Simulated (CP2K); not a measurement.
# CH2InNO (InH2(NCO)): PM3, part 2 of 2

CP2K 2026.2.

### Step 3. The doublet anion at the same level

molecule.xyz

```xyz
6

In     0.670610     1.168650     0.003980
H      2.361330     1.040140     0.052710
H     -0.277340     2.573610    -0.027680
N     -0.339830    -0.565400    -0.024730
C     -0.922480    -1.604100    -0.008640
O     -1.492300    -2.612900     0.004370
```

calc.inp

```
&GLOBAL
 PROJECT_NAME calc
 RUN_TYPE ENERGY_FORCE
 PRINT_LEVEL MEDIUM
&END GLOBAL
&FORCE_EVAL
 METHOD QS
 &DFT
  CHARGE -1
  MULTIPLICITY 2
  UKS T
  &QS
   METHOD PM3
   EPS_DEFAULT 1.0E-10
   &SE
    &COULOMB
     CUTOFF [angstrom] 50
     RC_RANGE [angstrom] 0
    &END COULOMB
    &EXCHANGE
     CUTOFF [angstrom] 50
     RC_RANGE [angstrom] 0
    &END EXCHANGE
   &END SE
  &END QS
  &POISSON
   PERIODIC NONE
   POISSON_SOLVER ANALYTIC
  &END POISSON
  &SCF
   SCF_GUESS ATOMIC
   EPS_SCF 1.0E-06
   MAX_SCF 50
   &OT
    MINIMIZER CG
    PRECONDITIONER FULL_ALL
   &END OT
   &OUTER_SCF
    EPS_SCF 1.0E-06
    MAX_SCF 5
   &END OUTER_SCF
  &END SCF
  ! extra output
  &PRINT
   &MOMENTS
    PERIODIC F
    REFERENCE COM
    MAX_MOMENT 1
   &END MOMENTS
   &MO_CUBES
    NLUMO 3
    NHOMO -1
    WRITE_CUBE F
   &END MO_CUBES
   &HIRSHFELD OFF
   &END HIRSHFELD
  &END PRINT
 &END DFT
 &SUBSYS
  &CELL
   ABC 11.9 13.2 8.1
   PERIODIC NONE
  &END CELL
  &TOPOLOGY
   COORD_FILE_NAME molecule.xyz
   COORD_FILE_FORMAT XYZ
   &CENTER_COORDINATES
   &END CENTER_COORDINATES
  &END TOPOLOGY
 &END SUBSYS
 &PRINT
  &FORCES ON
  &END FORCES
 &END PRINT
&END FORCE_EVAL
```

Run with:

```bash
$ OMP_NUM_THREADS=1 cp2k.psmp calc.inp > calc.out
```

The program printed:

```text
CP2K| version string:                                       CP2K version 2026.2
 CP2K| Input file name                                                  calc.inp

 GLOBAL| Basis set file name                                           BASIS_SET
 GLOBAL| Potential file name                                           POTENTIAL
 GLOBAL| Coordinate file name                                       molecule.xyz
 GLOBAL| Method name                                                        CP2K
 GLOBAL| Project name                                                       calc
 GLOBAL| Run type                                                   ENERGY_FORCE
 GLOBAL| FFT library                                                       FFTW3
 GLOBAL| Diagonalization library                                       ScaLAPACK
 GLOBAL| Global print level                                               MEDIUM
 GLOBAL| Total number of message passing processes                             1
 GLOBAL| Number of threads for this process                                    1
 GLOBAL| CPU model name                                                  UNKNOWN

 CELL| Volume [angstrom^3]:                                          1272.348000
 CELL| Vector a [angstrom]:      11.900     0.000     0.000   |a| =    11.900000
 CELL| Vector b [angstrom]:       0.000    13.200     0.000   |b| =    13.200000
 CELL| Vector c [angstrom]:       0.000     0.000     8.100   |c| =     8.100000
 CELL| Angle (b,c), alpha [degree]:                                    90.000000
 CELL| Angle (a,c), beta  [degree]:                                    90.000000
 CELL| Angle (a,b), gamma [degree]:                                    90.000000
 CELL| Numerically orthorhombic:                                             YES
 CELL| Periodicity                                                          NONE

 GENERATE|  Preliminary Number of Bonds generated:                             0
 GENERATE|  Achieved consistency in connectivity generation.

                                   2008 - 2015

 SEMIEMPIRICAL|                             Coulomb Integral cutoff/taper values
 SEMIEMPIRICAL| Cutoff [a.u.]                                             94.486
 SEMIEMPIRICAL| Taper  [a.u.]                                             94.486
 SEMIEMPIRICAL| Range  [a.u.]                                              0.000

 SEMIEMPIRICAL|                            Exchange Integral cutoff/taper values
 SEMIEMPIRICAL| Cutoff [a.u.]                                             94.486
 SEMIEMPIRICAL| Taper  [a.u.]                                             94.486
 SEMIEMPIRICAL| Range  [a.u.]                                              0.000

 ATOMIC KIND INFORMATION

  1. Atomic kind: In                                    Number of atoms:       1

     Orbital Basis Set                                             Indium_STO-6G

       Number of orbital shell sets:                                           2
       Number of orbital shells:                                               2
       Number of primitive Cartesian functions:                               12
       Number of Cartesian basis functions:                                    4
       Number of spherical basis functions:                                    4
       Norm type:                                                              2

     AE Potential information for                                         Indium
       Gaussian exponent of the core charge distribution:               0.964506
       Electronic configuration (s p d ...):                       2   1   0   0

  2. Atomic kind: H                                     Number of atoms:       2

     Orbital Basis Set                                           Hydrogen_STO-6G

       Number of orbital shell sets:                                           1
       Number of orbital shells:                                               1
       Number of primitive Cartesian functions:                                6
       Number of Cartesian basis functions:                                    1
       Number of spherical basis functions:                                    1
       Norm type:                                                              2

     AE Potential information for                                       Hydrogen
       Gaussian exponent of the core charge distribution:              12.500000
       Electronic configuration (s p d ...):                       1   0   0   0

  3. Atomic kind: N                                     Number of atoms:       1

     Orbital Basis Set                                           Nitrogen_STO-6G

       Number of orbital shell sets:                                           2
       Number of orbital shells:                                               2
       Number of primitive Cartesian functions:                               12
       Number of Cartesian basis functions:                                    4
       Number of spherical basis functions:                                    4
       Norm type:                                                              2

     AE Potential information for                                       Nitrogen
       Gaussian exponent of the core charge distribution:               3.555556
       Electronic configuration (s p d ...):                       2   3   0   0

  4. Atomic kind: C                                     Number of atoms:       1

     Orbital Basis Set                                             Carbon_STO-6G

[... 110 lines left out ...]
  ----------------------------------- OT ---------------------------------------

  Step     Update method      Time    Convergence         Total energy    Change
  ------------------------------------------------------------------------------
     1 OT CG       0.15E+00    0.0     0.19953092       -20.4696263897 -2.05E+01
     - OT LS       0.49E+00    0.0                      -22.3783949011
     2 OT CG       0.49E+00    0.0     0.18260511       -22.1156141908 -1.65E+00
[... 95 lines of this table left out ...]
    50 OT CG       0.22E+00    0.0     0.00448289       -24.2871998436 -8.79E-04

  Leaving inner SCF loop after reaching    50 steps.

  Core-core repulsion energy [eV]:                            915.25261778496440
  Core Hamiltonian energy [eV]:                             -1068.20588203346028
  Two-electron integral energy [eV]:                        -1015.87010699533630
  Electronic energy [eV]:                                   -1576.14093553112843

  Total energy [eV]:                                         -660.88831774616403

  Atomic reference energy [eV]:                               658.23477566367512
  Heat of formation [kcal/mol]:                               -61.19213896543305

  outer SCF iter =    1 RMS gradient =   0.45E-02 energy =        -24.2871998436

  ----------------------------------- OT ---------------------------------------
  Minimizer      : CG                  : conjugate gradient
  Preconditioner : FULL_ALL            : diagonalization, state selective
  Precond_solver : DEFAULT
  Line search    : 2PNT                : 2 energies, one gradient
  stepsize       :    0.15000000                  energy_gap     :    0.08000000
  eps_taylor     :   0.10000E-15                  max_taylor     :             4
  ----------------------------------- OT ---------------------------------------

  Step     Update method      Time    Convergence         Total energy    Change
  ------------------------------------------------------------------------------
     1 OT CG       0.15E+00    0.0     0.00643738       -24.2875637588 -3.64E-04
     - OT LS       0.60E+00    0.0                      -24.2896703165
     2 OT CG       0.60E+00    0.0     0.00186694       -24.2930591394 -5.50E-03
[... 19 lines of this table left out ...]
    12 OT CG       0.11E+01    0.0     0.00000058       -24.2942513970 -3.49E-10

  *** SCF run converged in    12 steps ***

  Core-core repulsion energy [eV]:                            915.25261778496440
  Core Hamiltonian energy [eV]:                             -1069.25804062197767
  Two-electron integral energy [eV]:                        -1014.14955487051429
  Electronic energy [eV]:                                   -1576.33281805723482

  Total energy [eV]:                                         -661.08020027227042

  Atomic reference energy [eV]:                               658.23477566367512
  Heat of formation [kcal/mol]:                               -65.61705548740001

  outer SCF iter =    2 RMS gradient =   0.58E-06 energy =        -24.2942513970
  outer SCF loop converged in   2 iterations or  122 steps

 POPULATION ANALYSIS

 # Atom  Element  Kind  Atomic population (alpha,beta)   Net charge  Spin moment
      1     In       1           2.615568     1.145696    -0.761263     1.469872
      2     H        2           0.355957     0.596317     0.047726    -0.240360
      3     H        2           0.356062     0.596004     0.047934    -0.239942
      4     N        3           2.502607     2.634754    -0.137360    -0.132147
      5     C        4           1.946066     1.867889     0.186045     0.078177
      6     O        5           3.223740     3.159341    -0.383081     0.064400
 # Total charge and spin        11.000000    10.000000    -1.000000

 SE_DIPOLE| Dipole type                                             non-periodic
 SE_DIPOLE| Moment [a.u.]          -0.21695688      -0.37836090       0.00399781
 SE_DIPOLE| Moment [Debye]         -0.55144932      -0.96169739       0.01016141
 SE_DIPOLE| Derivative [a.u.]       0.00000000       0.00000000       0.00000000

 *** WARNING in qs_scf_post_se.F:140 :: Printing of MO cube files not ***
 *** implemented for Semi-Empirical method.                           ***

 ENERGY| Total FORCE_EVAL ( QS ) energy [hartree]            -24.294251397092470

 FORCES| Atomic forces [hartree/bohr]
 FORCES|   Atom     x               y               z               |f|
 FORCES|      1  3.00359889E-04 -1.07817696E-04  1.27874707E-04   3.43791593E-04
 FORCES|      2 -1.58336810E-03  1.99282668E-03 -7.73929952E-05   2.54644897E-03
 FORCES|      3  2.36432793E-03 -1.24520777E-04  4.14519476E-05   2.36796753E-03
 FORCES|      4  1.22337830E-02  2.24765425E-02 -8.85507049E-04   2.56055566E-02
 FORCES|      5  4.55582382E-02  7.97159479E-02 -1.91514465E-04   9.18162409E-02
 FORCES|      6 -5.88733409E-02 -1.03952979E-01  9.85087855E-04   1.19470760E-01
 FORCES| Sum    -3.67761377E-16  2.22044605E-16 -6.93889390E-18
 FORCES| Total atomic force                                       4.29651469E-16

 MEMORY| Estimated peak process memory [MiB]                                 139

 -------------------------------------------------------------------------------
 ----                             MULTIGRID INFO                            ----
 -------------------------------------------------------------------------------
 total grid count     :          2970              cutoff [a.u.]            1.00

 -------------------------------------------------------------------------------
 -                                                                             -
 -                                T I M I N G                                  -
 -                                                                             -
 -------------------------------------------------------------------------------
 SUBROUTINE                       CALLS  ASD         SELF TIME        TOTAL TIME
                                MAXIMUM       AVERAGE  MAXIMUM  AVERAGE  MAXIMUM
 CP2K                                 1  1.0    0.004    0.004    1.754    1.754
 qs_forces                            1  2.0    0.000    0.000    1.742    1.742
 qs_energies                          1  3.0    0.000    0.000    1.739    1.739
 scf_env_do_scf                       1  4.0    0.000    0.000    1.734    1.734
 scf_env_do_scf_inner_loop          122  5.0    0.010    0.010    1.710    1.710
 qs_scf_new_mos                     122  6.0    0.001    0.001    1.563    1.563
 qs_scf_loop_do_ot                  122  7.0    0.001    0.001    1.563    1.563
 ot_scf_mini                        122  8.0    0.003    0.003    1.461    1.461
 dbcsr_multiply_generic            3505 11.1    0.089    0.089    1.340    1.340
 ot_mini                            122  9.0    0.001    0.001    0.758    0.758
 qs_ot_get_derivative               124 10.0    0.001    0.001    0.634    0.634
 make_m2s                          7010 12.1    0.042    0.042    0.541    0.541
 qs_ot_get_p                        248  9.0    0.001    0.001    0.511    0.511
 qs_ot_get_derivative_diag          108 11.0    0.002    0.002    0.424    0.424
 multiply_cannon                   3505 12.1    0.221    0.221    0.379    0.379
 -------------------------------------------------------------------------------

 -------------------------------------------------------------------------------
```

It took 2.1 s on 1 thread of Arm Neoverse N1, shared host; peak memory 0.14 GiB.

### Step 4. Summary of results

What follows sums up all 2 parts.

At PM3:

```
                                                  quantity           value
                             singlet CH2InNO: total energy    -24.16310 Eh
                            singlet CH2InNO: dipole moment          1.60 D
singlet CH2InNO: heat of formation at this unrelaxed shape   16.7 kcal/mol
                 singlet CH2InNO: largest force on an atom      4.589 eV/Å
                               doublet anion: total energy    -24.29425 Eh
  doublet anion: heat of formation at this unrelaxed shape  -65.6 kcal/mol
                   doublet anion: largest force on an atom      6.143 eV/Å
         vertical electron affinity (to the doublet anion)        3.569 eV
```

At fixed nuclei the extra electron is bound by 3.57 eV (344 kJ/mol). The largest force (singlet CH2InNO) is 4.59 eV/Å: the shape isn't a stationary point for this species at this level. A minimal valence basis can't be trusted even for the sign of an electron affinity.
